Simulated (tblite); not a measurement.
# C4H11F3N2Si: the cost of one run

Computed with tblite 0.8.0 and PySCF 2.14.0, with density-fitted response routines of our own, on a single molecule in the gas phase. Atoms are numbered from 0 throughout.

## 1. The starting structure

21 atoms, charge 0, multiplicity 1; geometry from: force field or distance geometry start.

Bonds of the start (Å): C0–N1 1.43, N1–Si2 1.78, Si2–C3 1.86, Si2–N4 1.76, N4–C5 1.44, C5–C6 1.48, C6–F7 1.38, C6–F8 1.40, C6–F9 1.40, C0–H10 1.10, C0–H11 1.11, C0–H12 1.12, N1–H13 1.03, Si2–H14 1.47, C3–H15 1.09, C3–H16 1.13, C3–H17 1.10, N4–H18 1.03, C5–H19 1.13, C5–H20 1.12.

## 2. Optimising the geometry with GFN2-xTB

Job settings and geometry (Å):

```
{"job": {"kind": "relax", "xc": "GFN2-xTB", "basis": "xTB"}, "charge": 0, "multiplicity": 1}
C      2.824600    -0.804200    -0.084300
N      2.068700    -0.330800     1.036200
Si     0.366400     0.053400     0.697000
C      0.103000     1.867200     0.363500
N     -0.300200    -0.894100    -0.624200
C     -1.600900    -0.414300    -1.006300
C     -2.680000    -0.576800    -0.002100
F     -2.419700     0.077500     1.179100
F     -3.892000    -0.059700    -0.466800
F     -2.897900    -1.929500     0.293000
H      2.226400    -1.247700    -0.899500
H      3.477700    -0.026800    -0.522900
H      3.522100    -1.586500     0.299000
H      2.547300     0.494700     1.435100
H     -0.372700    -0.284800     1.925600
H      0.747000     2.240200    -0.434500
H      0.337400     2.422500     1.315700
H     -0.962900     2.040600     0.155900
H      0.312200    -0.825300    -1.452700
H     -1.927900    -0.880400    -1.978200
H     -1.487700     0.681600    -1.229000
```

Run with:

```
OMP_NUM_THREADS=1 python probes_run.py task.json out
```

One launch serves the whole session: the jobs run in the order shown.

Q: Estimate the wall time and peak memory of this first job on 1 thread of Arm Neoverse V2, shared host.

About 1 s, with a peak of 0.18 GiB.
